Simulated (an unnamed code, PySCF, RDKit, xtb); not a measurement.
# Solving CH5FGeO2, step by step, part 2 of 2

Task: start from the formula CH5FGeO2, draw up candidate structures, narrow them down in stages, and characterise the one that lies lowest at 298.15 K.

xtb, the unnamed code and PySCF; isolated molecules. The steps go on from the part before.

### 12 The ranking

Energies in kcal/mol from c777a; G adds the thermal terms to the CCSD(T)/def2-SVP + MP2/def2-TZVPP - MP2/def2-SVP energy. The columns left of the relaxed level are at the tight-binding geometries.

| label | SMILES | spin | GFN2-xTB | HF/STO-3G | r2SCAN-D4/def2-SVP | PBE0-D3(BJ)/def2-SVP | HF/def2-SVP | MP2/def2-SVP | CCSD(T)/def2-SVP + MP2/def2-TZVPP - MP2/def2-SVP | G | share at equilibrium | T1 |
| --- | --- | --- | --- | --- | --- | --- | --- | --- | --- | --- | --- | --- |
| c777a | [CH3][Ge]([OH])([OH])[F] | singlet | 0.0 | 0.0 | 0.0 | 0.0 | 0.0 | 0.0 | 0.0 | 0.0 | 100.0 % | 0.011 |
| c691c | C[O][Ge@H]([OH])[F] | singlet | 9.1 | 10.5 | 22.1 | 21.6 | 19.4 | 22.5 | 25.2 | 25.2 | < 0.1 % | 0.012 |
| c691a | C[O][Ge@H]([OH])[F] | singlet | 10.7 | 8.6 | 22.9 | 22.9 | 20.7 | 23.8 | 26.2 | 26.1 | < 0.1 % | 0.012 |

Lowest found: c777a, `[CH3][Ge]([OH])([OH])[F]`, a singlet of point group C1. Bond lengths: C1–Ge3 1.914 Å, F2–Ge3 1.745 Å, Ge3–O4 1.756 Å, Ge3–O5 1.765 Å, C1–H6 1.099 Å, C1–H7 1.098 Å, C1–H8 1.098 Å, O4–H9 0.964 Å, O5–H10 0.964 Å. Some angles: C1–Ge3–F2 110.8°, C1–Ge3–O4 109.6°, C1–Ge3–O5 115.5°, F2–Ge3–O4 108.4°, F2–Ge3–O5 103.0°, O4–Ge3–O5 109.3°, Ge3–C1–H6 109.4°, Ge3–C1–H7 109.9°, Ge3–C1–H8 109.4°, Ge3–O4–H9 112.6°.

```xyz
10

C     0.2813    0.4484    0.2340
F     2.4093   -0.7627    1.9892
Ge    2.1296    0.4122    0.7303
O     2.6083    1.9909    1.3312
O     3.2485   -0.0926   -0.5379
H     0.1823    0.8722   -0.7748
H    -0.1279   -0.5707    0.2421
H    -0.2750    1.0734    0.9455
H     3.5653    2.0928    1.3825
H     3.7148   -0.9003   -0.2930
```

### 13 Density, orbitals and dipole (PBE0/def2-TZVPD)

File input.yaml:

```yaml
crystal:
  periodic: [false, false, false]
  atoms:
    - {symbol: C, position_ang: [0.281309, 0.448409, 0.233952]}
    - {symbol: F, position_ang: [2.409334, -0.762678, 1.989192]}
    - {symbol: Ge, position_ang: [2.129624, 0.412215, 0.730302]}
    - {symbol: O, position_ang: [2.608309, 1.990877, 1.331191]}
    - {symbol: O, position_ang: [3.248499, -0.092603, -0.537939]}
    - {symbol: H, position_ang: [0.182292, 0.872151, -0.774807]}
    - {symbol: H, position_ang: [-0.127861, -0.570652, 0.242077]}
    - {symbol: H, position_ang: [-0.275047, 1.073417, 0.945521]}
    - {symbol: H, position_ang: [3.565312, 2.092850, 1.382536]}
    - {symbol: H, position_ang: [3.714839, -0.900264, -0.293031]}
basis:
  gaussian:
    orbitals: def2-TZVPD
hamiltonian:
  xc: pbe0
output: {forces: true, orbitals: {seedname: orbitals}}
```

Command:

```
$ dft run input.yaml --threads 2 --pin off --max-ram 4350MiB --events-out events.jsonl --progress --plain --runs-dir runs
```

Standard output, shortened:

```text
Warning: RAYON_NUM_THREADS=2 ignored (pool sized by the plan → 2); use --threads N
Functional definition: PBE0
  name "PBE0"
[...]
1420 factors; their error is unknown
[...]
mean field -64439.05087640 eV, -2368.0914413502 hartree, gradient 3.9e-5 eV, S^2 0.000000; 0 other end points of the search recorded, 0 dependent functions left out
[...]
reference -64439.05092373 eV, -2368.0914430897 hartree; 34, 34 occupied and 222, 222 virtual orbitals, 1420 factors
[...]
Atom 5 at     0.182292     0.872151    -0.774807 Å, force     0.021836    -0.106245     0.264415 eV/Å
Atom 6 at    -0.127861    -0.570652     0.242077 Å, force     0.112149     0.268840    -0.009763 eV/Å
Atom 7 at    -0.275047     1.073417     0.945521 Å, force     0.139039    -0.170766    -0.186085 eV/Å
Atom 8 at     3.565312     2.092850     1.382536 Å, force    -0.140177     0.011119     0.000669 eV/Å
Atom 9 at     3.714839    -0.900264    -0.293031 Å, force    -0.068539     0.127794    -0.053591 eV/Å
Dipole moment:    -0.098825    -0.055591    -0.189827 e Å
```

Run time: 21 s. Hardware: 2 threads of Intel Xeon at 2.50GHz (Skylake/Cascade Lake), shared host; peak memory 0.83 GiB.

### 14 Frequencies after a tight-binding relaxation (GFN2-xTB)

File start.xyz:

```xyz
10
c777a
C      0.281309     0.448409     0.233952
F      2.409334    -0.762678     1.989192
Ge     2.129624     0.412215     0.730302
O      2.608309     1.990877     1.331191
O      3.248499    -0.092603    -0.537939
H      0.182292     0.872151    -0.774807
H     -0.127861    -0.570652     0.242077
H     -0.275047     1.073417     0.945521
H      3.565312     2.092850     1.382536
H      3.714839    -0.900264    -0.293031
```

Command:

```
$ xtb start.xyz --gfn 2 --ohess tight
```

Standard output, shortened:

```text
[...]
         ::                     SUMMARY                     ::
         :::::::::::::::::::::::::::::::::::::::::::::::::::::
         :: total energy             -19.578924234966 Eh    ::
         :: gradient norm              0.000186595098 Eh/a0 ::
         :: HOMO-LUMO gap              7.679121424816 eV    ::
         ::.................................................::
         :: SCC energy               -19.686022713031 Eh    ::
         :: -> isotropic ES            0.052330009834 Eh    ::
         :: -> anisotropic ES         -0.002966014206 Eh    ::
         :: -> anisotropic XC          0.000540699362 Eh    ::
         :: -> dispersion             -0.004843714793 Eh    ::
         :: repulsion energy           0.107098478065 Eh    ::
         :: add. restraining           0.000000000000 Eh    ::
         :: total charge              -0.000000000000 e     ::
         :::::::::::::::::::::::::::::::::::::::::::::::::::::
[...]
          | TOTAL ENERGY              -19.578924234966 Eh   |
          | TOTAL ENTHALPY            -19.506854053593 Eh   |
          | TOTAL FREE ENERGY         -19.549589921555 Eh   |
          | GRADIENT NORM               0.000186656121 Eh/α |
[...]
```

### 15 Electronic excitations (TD-CAM-B3LYP/def2-SVPD)

An in-house driver calls PySCF's response routines at TD-CAM-B3LYP/def2-SVPD; it has no typed input.

Standard output:

```text
coarse grid: 40616 points
cycle   1  E = -2367.8718417506  dE = -2.321e-01  |g| = 1.119e+00  |ddm| = 3.863e+00
cycle   2  E = -2367.7153330473  dE =  1.565e-01  |g| = 1.512e+00  |ddm| = 2.568e+00
cycle   3  E = -2368.0886380569  dE = -3.733e-01  |g| = 6.286e-02  |ddm| = 1.352e+00
cycle   4  E = -2368.0893017167  dE = -6.637e-04  |g| = 3.545e-02  |ddm| = 1.149e-01
cycle   5  E = -2368.0895421270  dE = -2.404e-04  |g| = 7.448e-03  |ddm| = 3.397e-02
cycle   6  E = -2368.0895500444  dE = -7.917e-06  |g| = 3.842e-03  |ddm| = 1.080e-02
cycle   7  E = -2368.0895527540  dE = -2.710e-06  |g| = 5.465e-04  |ddm| = 3.722e-03
final grid: 85128 points
cycle   8  E = -2368.0895416261  dE = -6.540e-08  |g| = 5.885e-04  |ddm| = 2.123e-03
cycle   9  E = -2368.0895415981  dE =  2.799e-08  |g| = 7.296e-04  |ddm| = 9.811e-04
cycle  10  E = -2368.0895416790  dE = -8.092e-08  |g| = 6.728e-05  |ddm| = 5.040e-04
cycle  11  E = -2368.0895416796  dE = -5.934e-10  |g| = 1.278e-05  |ddm| = 6.337e-05
converged SCF energy = -2368.0895416796

Static polarisability (au): isotropic 48.355, principal 44.187 47.722 53.157

Singlet excitations
state   eV       nm        f      main configurations
  1   7.6438    162.2   0.09511   H->L 0.84
  2   8.0046    154.9   0.03900   H-1->L 0.76, H-1->L+1 0.11
  3   8.5797    144.5   0.14086   H-2->L 0.83
  4   8.8173    140.6   0.04101   H-3->L 0.30, H->L+2 0.22, H->L+1 0.15
  5   9.2073    134.7   0.11760   H->L+1 0.31, H-3->L 0.23, H-4->L 0.19
  6   9.4227    131.6   0.01815   H->L+3 0.66
  7   9.5038    130.5   0.00350   H->L+2 0.32, H-3->L 0.23, H-1->L+1 0.15
  8   9.5338    130.0   0.02018   H-1->L+1 0.28, H-4->L 0.14, H->L+3 0.11

Triplet excitations (Tamm-Dancoff, eV): 7.1347 7.5158 8.0190
```

The roots found:

| excited state | energy (eV) | strength |
| --- | --- | --- |
| 1 | 7.644 | 0.0951 |
| 2 | 8.005 | 0.0390 |
| 3 | 8.580 | 0.1409 |
| 4 | 8.817 | 0.0410 |
| 5 | 9.207 | 0.1176 |
| 6 | 9.423 | 0.0181 |
| 7 | 9.504 | 0.0035 |
| 8 | 9.534 | 0.0202 |

### 16 NMR shieldings (GIAO PBE0/pcSseg-1)

An in-house driver calls PySCF's response routines at GIAO PBE0/pcSseg-1; it has no typed input.

Standard output:

```text
coarse grid: 40616 points
cycle   1  E = -2367.4432569087  dE = -2.284e-01  |g| = 1.431e+00  |ddm| = 2.993e+00
cycle   2  E = -2367.1079500360  dE =  3.353e-01  |g| = 2.017e+00  |ddm| = 1.876e+00
cycle   3  E = -2367.7023696930  dE = -5.944e-01  |g| = 1.548e-01  |ddm| = 1.249e+00
cycle   4  E = -2367.7060843564  dE = -3.715e-03  |g| = 7.630e-02  |ddm| = 1.372e-01
cycle   5  E = -2367.7071303772  dE = -1.046e-03  |g| = 1.344e-02  |ddm| = 5.074e-02
cycle   6  E = -2367.7071553194  dE = -2.494e-05  |g| = 5.420e-03  |ddm| = 1.048e-02
cycle   7  E = -2367.7071602674  dE = -4.948e-06  |g| = 7.855e-04  |ddm| = 3.683e-03
final grid: 85128 points
cycle   8  E = -2367.7071136275  dE = -4.169e-08  |g| = 8.648e-04  |ddm| = 1.468e-03
cycle   9  E = -2367.7071135313  dE =  9.627e-08  |g| = 1.147e-03  |ddm| = 1.550e-03
cycle  10  E = -2367.7071137819  dE = -2.507e-07  |g| = 1.185e-04  |ddm| = 8.053e-04
cycle  11  E = -2367.7071137845  dE = -2.557e-09  |g| = 3.317e-05  |ddm| = 1.003e-04
cycle  12  E = -2367.7071137846  dE = -1.437e-10  |g| = 3.079e-06  |ddm| = 1.713e-05
converged SCF energy = -2367.7071137846

GIAO shielding tensors (ppm)
atom      isotropic    diamagn.    paramagn.     s11        s22        s33       span
  0 C      187.828     256.106     -68.278    181.840    184.429    197.217     15.377
  1 F      321.837     478.509    -156.672    264.981    307.879    392.652    127.671
  2 Ge    1273.916    2756.391   -1482.475   1181.518   1238.955   1401.275    219.757
  3 O      270.836     388.942    -118.106    237.580    259.740    315.188     77.609
  4 O      282.173     392.619    -110.447    244.251    282.733    319.535     75.284
  5 H       30.533      30.999      -0.466     25.332     27.739     38.528     13.196
  6 H       30.696      32.187      -1.491     25.414     27.853     38.821     13.407
  7 H       30.473      30.356       0.117     25.029     27.865     38.525     13.496
  8 H       29.660      26.920       2.740     21.229     23.840     43.910     22.680
  9 H       30.043      30.185      -0.142     21.318     24.849     43.963     22.645
```

Isotropic shieldings, averaged over atoms that the bond graph makes equivalent (absolute, not shifts):

| atoms | shielding (ppm) |
| --- | --- |
| C1 | 187.8 |
| F2 | 321.8 |
| Ge3 | 1273.9 |
| O4, O5 | 276.5 |
| H6, H7, H8 | 30.57 |
| H9, H10 | 29.85 |

### 17 The cation at the same geometry (PBE0/def2-TZVPD)

input.yaml, as its differences from that of step 13:

```diff
@@ -16,4 +16,7 @@
     orbitals: def2-TZVPD
+total_charge: 1
+magnetization:
+  spin_polarized: true
+  initial_magnetization: 1
 hamiltonian:
   xc: pbe0
-output: {forces: true, orbitals: {seedname: orbitals}}
```

Command:

```
$ dft run input.yaml --threads 2 --pin off --max-ram 4350MiB --events-out events.jsonl --progress --plain --runs-dir runs
```

Standard output, shortened:

```text
Warning: RAYON_NUM_THREADS=2 ignored (pool sized by the plan → 2); use --threads N
[... 2 set-up lines as earlier in the session ...]
[...]
1420 factors; their error is unknown
[...]
mean field -64427.82714789 eV, -2367.6789769352 hartree, gradient 2.0e-5 eV, S^2 0.761615; 4 other end points of the search recorded, 0 dependent functions left out
reference -64427.82719330 eV, -2367.6789786040 hartree; 34, 33 occupied and 222, 223 virtual orbitals, 1420 factors
Total energy: -64427.82719330 eV, -2367.6789786040 hartree
```

Run time: 56 s. Hardware: 2 threads of Intel Xeon at 2.50GHz (Skylake/Cascade Lake), shared host; peak memory 1 GiB.

Difference from the parent: 11.22 eV.

### 18 The anion at the same geometry (PBE0/def2-TZVPD)

File input.yaml:

```yaml
crystal:
  periodic: [false, false, false]
  atoms:
    - symbol: C
      position_ang: [0.281309, 0.448409, 0.233952]
    - symbol: F
      position_ang: [2.409334, -0.762678, 1.989192]
    - symbol: Ge
      position_ang: [2.129624, 0.412215, 0.730302]
    - symbol: O
      position_ang: [2.608309, 1.990877, 1.331191]
    - symbol: O
      position_ang: [3.248499, -0.092603, -0.537939]
    - symbol: H
      position_ang: [0.182292, 0.872151, -0.774807]
    - symbol: H
      position_ang: [-0.127861, -0.570652, 0.242077]
    - symbol: H
      position_ang: [-0.275047, 1.073417, 0.945521]
    - symbol: H
      position_ang: [3.565312, 2.092850, 1.382536]
    - symbol: H
      position_ang: [3.714839, -0.900264, -0.293031]
basis:
  gaussian: {orbitals: def2-TZVPD}
total_charge: -1
scf: {lower_state_search: "off"}
hamiltonian: {xc: pbe0}
magnetization: {spin_polarized: true, initial_magnetization: 1}
```

Command:

```
$ dft run input.yaml --threads 2 --pin off --max-ram 4350MiB --events-out events.jsonl --progress --plain --runs-dir runs
```

Standard output, shortened:

```text
Warning: RAYON_NUM_THREADS=2 ignored (pool sized by the plan → 2); use --threads N
[... 2 set-up lines as earlier in the session ...]
[...]
1420 factors; their error is unknown
[...]
mean field -64438.38664148 eV, -2368.0670311672 hartree, gradient 2.6e-6 eV, S^2 0.750468; 0 other end points of the search recorded, 0 dependent functions left out
reference -64438.38667765 eV, -2368.0670324963 hartree; 35, 34 occupied and 221, 222 virtual orbitals, 1420 factors
Total energy: -64438.38667765 eV, -2368.0670324963 hartree
Checks for a lower state left out: stability, starts, cluster_reference, orbital_swaps, neighbouring_geometries, increment
```

Run time: 23 s. Hardware: 2 threads of Intel Xeon at 2.50GHz (Skylake/Cascade Lake), shared host; peak memory 0.9 GiB.

Parent less the species with the added electron: -0.66 eV. The extra electron isn't bound at this geometry, so the number measures the basis, not the molecule.

### 19 The triplet at the same geometry (PBE0/def2-TZVPD)

input.yaml, as its differences from that of step 18:

```diff
@@ -1 +1,4 @@
+basis:
+  gaussian:
+    orbitals: def2-TZVPD
 crystal:
@@ -23,7 +26,6 @@
       position_ang: [3.714839, -0.900264, -0.293031]
-basis:
-  gaussian: {orbitals: def2-TZVPD}
-total_charge: -1
-scf: {lower_state_search: "off"}
-hamiltonian: {xc: pbe0}
-magnetization: {spin_polarized: true, initial_magnetization: 1}
+magnetization:
+  spin_polarized: true
+  initial_magnetization: 2
+hamiltonian:
+  xc: pbe0
```

Command:

```
$ dft run input.yaml --threads 2 --pin off --max-ram 4350MiB --events-out events.jsonl --progress --plain --runs-dir runs
```

Standard output, shortened:

```text
Warning: RAYON_NUM_THREADS=2 ignored (pool sized by the plan → 2); use --threads N
[... 2 set-up lines as earlier in the session ...]
[...]
1420 factors; their error is unknown
[...]
mean field -64432.09925489 eV, -2367.8359739718 hartree, gradient 2.4e-5 eV, S^2 2.009258; 6 other end points of the search recorded, 0 dependent functions left out
reference -64432.09930273 eV, -2367.8359757298 hartree; 35, 33 occupied and 221, 223 virtual orbitals, 1420 factors
Total energy: -64432.09930273 eV, -2367.8359757298 hartree
```

Run time: 78 s. Hardware: 2 threads of Intel Xeon at 2.50GHz (Skylake/Cascade Lake), shared host; peak memory 1 GiB.

It lies 6.95 eV above the singlet.

### 20 What came out

This closing draws on all 2 parts.

| quantity | value |
| --- | --- |
| lowest structure found | [CH3][Ge]([OH])([OH])[F], singlet, C1 |
| next finalist | C[O][Ge@H]([OH])[F], singlet, 25.2 kcal/mol higher in G |
| share at equilibrium, among the finalists | 100.0 % |
| funnel | 58 starts, 49 minima at GFN2-xTB, 10 screening runs, 3 relaxed, 3 ranked |
| harmonic wavenumbers, lowest and highest (PBE0-D3(BJ)/def2-SVP) | 58 and 3905 cm⁻¹ |
| rotational constants, same geometry | 0.1178, 0.1086, 0.1041 cm⁻¹ |
| dipole moment (PBE0/def2-TZVPD) | 1.06 D |
| HOMO energy (PBE0/def2-TZVPD) | -9.08 eV |
| LUMO energy (PBE0/def2-TZVPD) | -0.47 eV |
| HOMO–LUMO gap (PBE0/def2-TZVPD) | 8.61 eV |
| lowest excitation (TD-CAM-B3LYP/def2-SVPD) | 7.64 eV (f = 0.095) |
| strongest of the states computed, same level | 8.58 eV (f = 0.141) |
| lowest triplet excitation, same level, Tamm-Dancoff | 7.13 eV |
| vertical ionisation energy | 11.22 eV |
| vertical electron affinity | -0.66 eV (unbound: the value depends on the basis) |
| vertical triplet less singlet | +6.95 eV |

In words: The lowest structure found is `[CH3][Ge]([OH])([OH])[F]`. The margin of 25.2 kcal/mol over the next finalist is beyond the usual error of the last level; it says nothing of structures that weren't ranked. GFN2-xTB, HF/STO-3G, r2SCAN-D4/def2-SVP, PBE0-D3(BJ)/def2-SVP, HF/def2-SVP and MP2/def2-SVP already put its bonding pattern lowest among the structures in one piece. 2 minima inside the window were never screened. Lowest found is not proven lowest: the search is finite, and each finalist counts with one conformer. Patterns outside the rules of the enumeration were met only by chance.
